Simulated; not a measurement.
**K3Ag: properties of a relaxed candidate**

This session takes a relaxed cell of K3Ag and sets out to repeat the electronic structure at other levels of theory.

Program: an electronic-structure code. Level of theory: DFT PBE, scalar-relativistic, plane waves, PAW, unless a step names another level. These are calculated values, not measurements.

2 further runs of the same task are left out: 1 that didn't finish, 1 set aside as unsound or not needed.

## Step 1: Starting point

It takes space group P4/mmm (No. 123, tetragonal). Conventional cell: a = 4.324 Å, b = 4.324 Å, c = 11.337 Å, α = 90.00°, β = 90.00°, γ = 90.00°. Around K (site symmetry 4mm) lie 4 Ag at 3.62 Å and 1 K at 3.88 Å. K (site symmetry 4/mmm) is surrounded by 4 K at 4.32 Å. Ag (site symmetry 4/mmm) is surrounded by 8 K at 3.62 Å.

As a file:

```
K Ag
1.0
     4.32399    0.00000    0.00000
     0.00000    4.32399    0.00000
     0.00000    0.00000   11.33669
K Ag
3 1
Cartesian
  0.0000 0.0000 9.3964
  2.1620 2.1620 5.6683
  0.0000 0.0000 1.9403
  2.1620 2.1620 0.0000
```

It is the end of an earlier relaxation with the same method, from a generated guess; it needn't be the stable form of this composition. At a tolerance of 0.05 Å it has space group P4/mmm (No. 123); it has 52.99 Å³/atom, an uncorrected energy of +0.04 eV/atom over the elements and, on its mesh, gap none (metal).

## Step 2: Level of theory: r2SCAN

Input file input.yaml:

```yaml
crystal:
  lattice:
    - [4.3239948, 0.0, 0.0]
    - [0.0, 4.3239948, 0.0]
    - [0.0, 0.0, 11.3366855]
  atoms:
    - { symbol: K, position: [0.0, 0.0, 0.828845] }
    - { symbol: K, position: [0.5, 0.5, 0.5] }
    - { symbol: K, position: [0.0, 0.0, 0.171155] }
    - { symbol: Ag, position: [0.5, 0.5, 0.0] }
basis:
  ecutwfc: 500
kpoints:
  mp_grid: { grid: [12, 12, 4] }
  band_path:
    path:
      - [[0.0, 0.0, 0.0], [0.0, 0.5, 0.0], [0.5, 0.5, 0.0], [0.0, 0.0, 0.0], [0.0, 0.0, 0.5], [0.0, 0.5, 0.5], [0.5, 0.5, 0.5], [0.0, 0.0, 0.5]]
      - [[0.0, 0.5, 0.0], [0.0, 0.5, 0.5]]
      - [[0.5, 0.5, 0.0], [0.5, 0.5, 0.5]]
    npoints: 14
hamiltonian:
  xc: r2scan
scf:
  occupations: { method: gaussian, width: 0.1 }
  n_extra_bands: 10
output:
  forces: true
  stress: true
  eigenvalues: true
  populations: true
  dos: { projected: true, de: 0.02, nscf_kmesh: { grid: [15, 15, 5] } }
  bader: true
  write_density: true
  write_potential: true
  elf: true
  volumetric_format: npy
```

Command:

```console
> dft run input.yaml --threads 1 --pin off --max-ram 3072MiB --backend cpu --events-out ev --progress --plain --runs-dir out
```

The program printed:

```text
Warning: RAYON_NUM_THREADS=1 ignored (pool sized by the plan → 1); use --threads N
scf.n_extra_bands = 10 over 23 filled bands (N_el = 46.0): the run solves 33 bands
Engine: dft, x86_64-unknown-linux-gnu
Pseudopotentials: kind: paw
Pseudopotential: K, paw, valence charge 9, recommended cutoff 500 eV (meta_gga), K.paw
Pseudopotential: Ag, paw, valence charge 19, recommended cutoff 500 eV (meta_gga), Ag.paw
Functional definition: r2SCAN
  parameter k0 = 0.174
  parameter k1 = 0.065
  parameter a1 = 4.9479
  exchange = r2scan_x(k0 = k0, k1 = k1, a1 = a1)
  correlation = r2scan_c
Crystal: 4 atoms, lattice volume = 211.961 Å³
Basis set: ecut = 500 eV, 5361 PW (Γ), exchange–correlation on 128×128×360 points (64 copies of the dense FFT grid, shifted against one another)
Bands: 33, of which v1, the nominal top of the filled ones, is band 23 counted from 1 (22 counted from 0)
Symmetry: 16 space group operations
Space group: P4/mmm (ITA 123), of the structure as read, at distance tolerance 6.0e-5 Å
k-points: 84 of 576
Non-local potential: K, projectors of the file, l = 0: 3, l = 1: 2, l = 2: 2
Non-local potential: Ag, projectors of the file, l = 0: 3, l = 1: 2, l = 2: 2, l = 3: 1
PAW form: soft (Blöchl's): semilocal exchange-correlation on the pseudo side does not see the compensation charge
PAW frozen core: K, regenerated for the run's functional (the file was generated under x = pbe(κ = 0.804, μ = 0.2195149727645171), c = pbe(β = 0.06672455060314922))
PAW frozen core: Ag, regenerated for the run's functional (the file was generated under x = pbe(κ = 0.804, μ = 0.2195149727645171), c = pbe(β = 0.06672455060314922))
PAW one-centre angular grid: K, 302 points (default); XC on 160 Gauss nodes
PAW one-centre angular grid: Ag, 590 points (default); XC on 160 Gauss nodes
Initial density: superposition of atomic densities (neutral atoms: chi_scale 0, normalization atom), corrected by the library's trained network
Initial wavefunctions: pseudopotential atomic-orbital guess
Functional: x = r2scan, c = r2scan; τ floored in thin density (d = 2e-4 eV/Å³)
SCF iter   1: F=—  HF=-12231.065595 eV  |F-HF|=—  |Δ(HF+E_count)|=         —  Δρ=3.76e-3  dr2=3.85e-2  dr2_τ=3.06e-3  ethr=1.77e-3  ⟨swp⟩=9.3  Hψ=14435  notcnv=0  defer=33
preconditioner: auto → Kerker (q_TF=auto, 2.115 Å⁻¹)  [metal: Δε(μ)=0.003 eV  Ē_g=6.605 eV  σ=0.100 eV  W_gap=0.02  n_scr=30 (ndim 8)  ℏωp=9.5 eV  f_vac=0.000  D(μ)=1.79/eV (n_scr^D=4)]
SCF iter   2: F=—  HF=-12231.075321 eV  |F-HF|=—  |Δ(HF+E_count)|=   9.73e-3  Δρ=1.93e-3  dr2=1.36e-2  dr2_τ=4.55e-4  ethr=8.37e-5  ⟨swp⟩=2.0  Hψ=4604  notcnv=0  defer=258
SCF iter   3: F=—  HF=-12231.074941 eV  |F-HF|=—  |Δ(HF+E_count)|=   3.81e-4  Δρ=7.42e-4  dr2=7.51e-3  dr2_τ=4.68e-5  ethr=2.97e-5  ⟨swp⟩=1.4  Hψ=2555  notcnv=0  defer=258
SCF iter   4: F=—  HF=-12231.074446 eV  |F-HF|=—  |Δ(HF+E_count)|=   4.95e-4  Δρ=4.13e-4  dr2=2.66e-3  dr2_τ=1.31e-5  ethr=1.63e-5  ⟨swp⟩=2.0  Hψ=2993  notcnv=0  defer=258
SCF iter   5: F=—  HF=-12231.074152 eV  |F-HF|=—  |Δ(HF+E_count)|=   2.94e-4  Δρ=1.20e-4  dr2=1.63e-4  dr2_τ=6.24e-6  ethr=5.79e-6  ⟨swp⟩=1.5  Hψ=2557  notcnv=0  defer=258
SCF iter   6: F=—  HF=-12231.074141 eV  |F-HF|=—  |Δ(HF+E_count)|=   1.14e-5  Δρ=4.89e-5  dr2=1.41e-5  dr2_τ=1.64e-7  ethr=3.54e-7  ⟨swp⟩=2.0  Hψ=2656  notcnv=0  defer=258
SCF iter   7: F=—  HF=-12231.074243 eV  |F-HF|=—  |Δ(HF+E_count)|=   1.03e-4  Δρ=2.79e-5  dr2=2.63e-6  dr2_τ=1.09e-7  ethr=3.06e-8  ⟨swp⟩=2.1  Hψ=3240  notcnv=0  defer=258
SCF iter   8: F=—  HF=-12231.074243 eV  |F-HF|=—  |Δ(HF+E_count)|=   1.66e-7  Δρ=6.44e-6  dr2=1.99e-7  dr2_τ=4.21e-9  ethr=5.72e-9  ⟨swp⟩=2.0  Hψ=3732  notcnv=0  defer=258
SCF iter   9: F=-12231.074243 eV  HF=-12231.074243 eV  |F-HF|=4.70e-9  |Δ(HF+E_count)|=   6.67e-8  Δρ=2.72e-6  dr2=4.19e-8  dr2_τ=1.06e-9  ethr=2.17e-10  ⟨swp⟩=15.0  Hψ=18736  notcnv=0
SCF 1 converged in 9 iterations: F = -12231.074243 eV  dr2 = 4.19e-8
NSCF: frozen V_eff on 129 k-points
NSCF: frozen V_eff on 108 k-points
SCF converged after 9 iterations
Free energy (F): -12231.074243 eV
Harris-Foulkes:  -12231.074243 eV  (|F-HF|=4.70e-9)
Internal energy: -12231.065464 eV  (E = F + TS)
E sigma→0 (E₀):  -12231.069854 eV
Entropy (-TS):   -0.008779 eV (-2.195 meV/atom)
Fermi energy:    3.417411 eV
--- Per-component energies (eV) ---
  E_band       = -913.975217
  E_kinetic    = 1287.255981
  E_local      = -7632.207788  (includes V_loc(G=0)·N_el)
  E_nonlocal   = 119.596846
  E_hartree    = 3289.938207
  E_xc         = -575.375245
  E_vxc        = -816.586641  (∫ρ·V_xc dr)
  E_paw        = -6287.191219  (= ΣΔE_a)
  E_vpaw       = -505.338342  (= ΣTr[D̂ρ^β])
  E_aug_tail   = 0.000055  (compensation charges beyond the density's cutoff)
  E_vtau       = 53.434096  (kinetic-family band-sum trace: ∫τ·v_τ [+ j·A + Jᵃ·Aᵃ] dr)
  E_ewald      = -2431.984437
  E_core_change = -1.097866  (= ΣΔE_core)
  E_smearing   = -0.008779  (= −TS)
  E_closure    = 0.000000  (closes the sum)
  Σ components = -12231.074243   (vs F -12231.074243, Δ=0.00e0)
--- Forces (eV/Å), atoms counted from 1 ---
  atom   1  K     -0.00000000     0.00000000     0.06271734
  atom   2  K      0.00000000     0.00000000     0.00000000
  atom   3  K     -0.00000000     0.00000000    -0.06271734
  atom   4  Ag     0.00000000     0.00000000     0.00000000
  max |Σ_I F_I| component: 3.25e-19 eV/Å
--- Stress (GPa, compression-positive) ---
       -0.178760       0.000000       0.000000
        0.000000      -0.178760       0.000000
        0.000000       0.000000      -0.026858
  P = ⅓ Tr σ = -0.1281 GPa (-1.281 kbar)
--- Band table (eV; the first three rows and the last of 84) ---
  k-point 0: bands = ["-91.0065", "-53.6284", "-53.6284", "-53.6191", "-30.1949", "-29.8347", "-29.8272", "-12.9098", "-12.8635", "-12.8635", "-12.6290", "-12.5172", "-12.5108", "-12.5108", "-12.5000", "-12.5000", "-1.1675", "-1.0790", "-0.9716", "-0.9716", "-0.9648", "-0.0568", "1.8119", "2.3078", "5.2420", "5.5038", "6.6432", "7.4120", "7.4933", "7.6447", "7.6447", "7.9566", "8.7438"]
  k-point 1: bands = ["-91.0065", "-53.6284", "-53.6284", "-53.6191", "-30.1949", "-29.8347", "-29.8272", "-12.9101", "-12.8635", "-12.8635", "-12.6279", "-12.5180", "-12.5108", "-12.5108", "-12.5000", "-12.5000", "-1.1675", "-1.0789", "-0.9716", "-0.9716", "-0.9648", "-0.0356", "1.5423", "2.7724", "4.4269", "6.3037", "6.6681", "7.2256", "7.6428", "7.6428", "7.6751", "7.7287", "8.7710"]
  k-point 2: bands = ["-91.0065", "-53.6284", "-53.6284", "-53.6191", "-30.1949", "-29.8347", "-29.8272", "-12.9103", "-12.8635", "-12.8635", "-12.6269", "-12.5188", "-12.5108", "-12.5108", "-12.5000", "-12.5000", "-1.1675", "-1.0789", "-0.9716", "-0.9716", "-0.9648", "-0.0128", "1.3838", "3.5377", "3.5543", "6.6990", "7.1161", "7.1221", "7.1266", "7.6410", "7.6410", "7.7686", "8.8021"]
  k-point 83: bands = ["-91.0065", "-53.6287", "-53.6287", "-53.6190", "-30.1868", "-29.8269", "-29.8197", "-12.9359", "-12.9359", "-12.8900", "-12.6063", "-12.5833", "-12.5833", "-12.5694", "-12.5694", "-12.5030", "-1.1367", "-1.0510", "-1.0510", "-0.9425", "-0.8317", "2.5099", "4.4122", "4.4122", "4.6413", "4.7666", "5.6455", "5.6455", "5.8604", "5.8604", "6.7400", "7.3771", "7.8679"]
--- Löwdin populations: 4 sites ---
  site symbol       q [e]
     0      K      8.7132
     1      K      8.9387
     2      K      8.7132
     3     Ag     19.4850
  spilling = 0.003258 (of n_electrons = 46.000000)
--- Bader charges: 4 sites ---
  site symbol  charge [e]  shift [e] shared [e]
     0      K      0.6554     0.0000     0.6337
     1      K     -0.0729     0.0000    -0.1845
     2      K      0.6554     0.0000     0.6337
     3     Ag     -1.0829     0.0000    -1.0829
  maxima off the nuclei: 4, with 0.1551 electrons
  on the straight line to a nucleus their density falls by 2.7e-3 of itself; PAW files or a low cutoff
  can make one that falls by little (a run on other files and one at a higher cutoff tell): if they did, read the shared
  charge, to which what the maxima have on the atom's side is counted
  estimated error of the sums over rays = 3.7e-4 e
```

Run time: 78 s. Hardware: 1 thread of AMD EPYC 9R45 (Zen 5), shared host; peak memory 1.3 GiB.

Per atom:

| atom | Löwdin electrons |
| --- | --- |
| K1 | 8.71 |
| K2 | 8.94 |
| K3 | 8.71 |
| Ag4 | 19.48 |

bands.tsv at the labelled points (eV, zero at the Fermi level; the bands nearest the Fermi level):

```
point  band 20  band 21  band 22  band 23  band 24  band 25  band 26  band 27
    Γ    -4.39    -4.38    -3.47    -1.61    -1.11     1.82     2.09     3.23
    X    -4.40    -4.34    -1.90    -0.41     0.40     0.71     0.78     1.16
    M    -4.36    -4.25    -0.92     0.99     0.99     1.31     1.38     2.23
    Γ    -4.39    -4.38    -3.47    -1.61    -1.11     1.82     2.09     3.23
    Z    -4.39    -4.38    -3.43    -2.03     0.12     0.14     3.28     3.70
    R    -4.40    -4.34    -1.89    -0.29     0.10     0.26     1.55     1.77
    A    -4.36    -4.25    -0.91     0.99     0.99     1.22     1.35     2.23
    Z    -4.39    -4.38    -3.43    -2.03     0.12     0.14     3.28     3.70
    X    -4.40    -4.34    -1.90    -0.41     0.40     0.71     0.78     1.16
    R    -4.40    -4.34    -1.89    -0.29     0.10     0.26     1.55     1.77
    M    -4.36    -4.25    -0.92     0.99     0.99     1.31     1.38     2.23
    A    -4.36    -4.25    -0.91     0.99     0.99     1.22     1.35     2.23
```

Counts of states by energy window (eV from the Fermi level), total and by projection:

```
from  to  total  K 4s  Ag 5s  Ag 4d
  -4  -3   0.33  0.16   0.16   0.00
  -3  -2   0.90  0.30   0.57   0.01
  -2  -1   1.33  0.61   0.66   0.01
  -1   0   1.43  1.23   0.09   0.00
   0   1   2.69  1.63   0.16   0.01
   1   2   3.49  0.73   0.09   0.00
   2   3   4.14  0.31   0.05   0.00
   3   4   3.47  0.12   0.03   0.00
```

The solved bands begin to run out at 4.2 eV, so nothing above is shown.

A further 42 or so states lie below the table's range.

Density in a lattice plane of the grid's cell (edges 4.32 and 11.34 Å, at 0.500 of the third edge), which holds K and Ag.

Values in e/Å³, 12 rows by 6 columns:
```
 0.03  0.06  0.30  0.99  0.30  0.06
 0.02  0.02  0.03  0.04  0.03  0.02
 0.01  0.01  0.02  0.02  0.02  0.01
 0.02  0.02  0.02  0.02  0.02  0.02
 0.02  0.02  0.17  0.61  0.17  0.02
 0.02  0.05  1.62  4.08  1.62  0.05
 0.02  0.02  0.17  0.61  0.17  0.02
 0.02  0.02  0.02  0.02  0.02  0.02
 0.01  0.01  0.02  0.02  0.02  0.01
 0.02  0.02  0.03  0.04  0.03  0.02
 0.03  0.06  0.30  0.99  0.30  0.06
 0.04  0.12  3.48 21.16  3.48  0.12
```
Columns run along the first of these edges and rows up along the second, over one cell in 6 and 12 even steps from the bottom left corner. Atoms in the plane (fractional): K at (0.50, 0.50), Ag at (0.50, 0.00).

ELF in the same plane.

Ten even steps from ' ' (0.03) to '@' (0.88):
```
..::::--++**++--::::
  ..--::::::::::--..
    ::----------::  
    ..::------::..  
....::----------::..
======----::----====
**++::          ::++
++::    ==++==    ::
::    ##@@@@@@##    
..  ::@@@@++@@@@::  
::    ##@@@@@@##    
++::    ==++==    ::
**++::          ::++
======----::----====
....::----------::..
    ..::------::..  
    ::----------::  
  ..--::::::::::--..
..::::--++**++--::::
..::::==##@@##==::::
```
Columns run along the first of these edges and rows up along the second, over one cell in 10 and 20 even steps from the bottom left corner. Atoms in the plane (fractional): K at (0.50, 0.50), Ag at (0.50, 0.00).

Both are smooth fields of the valence electrons: close to the nuclei they are not physical.

[end of part 1 of 2]
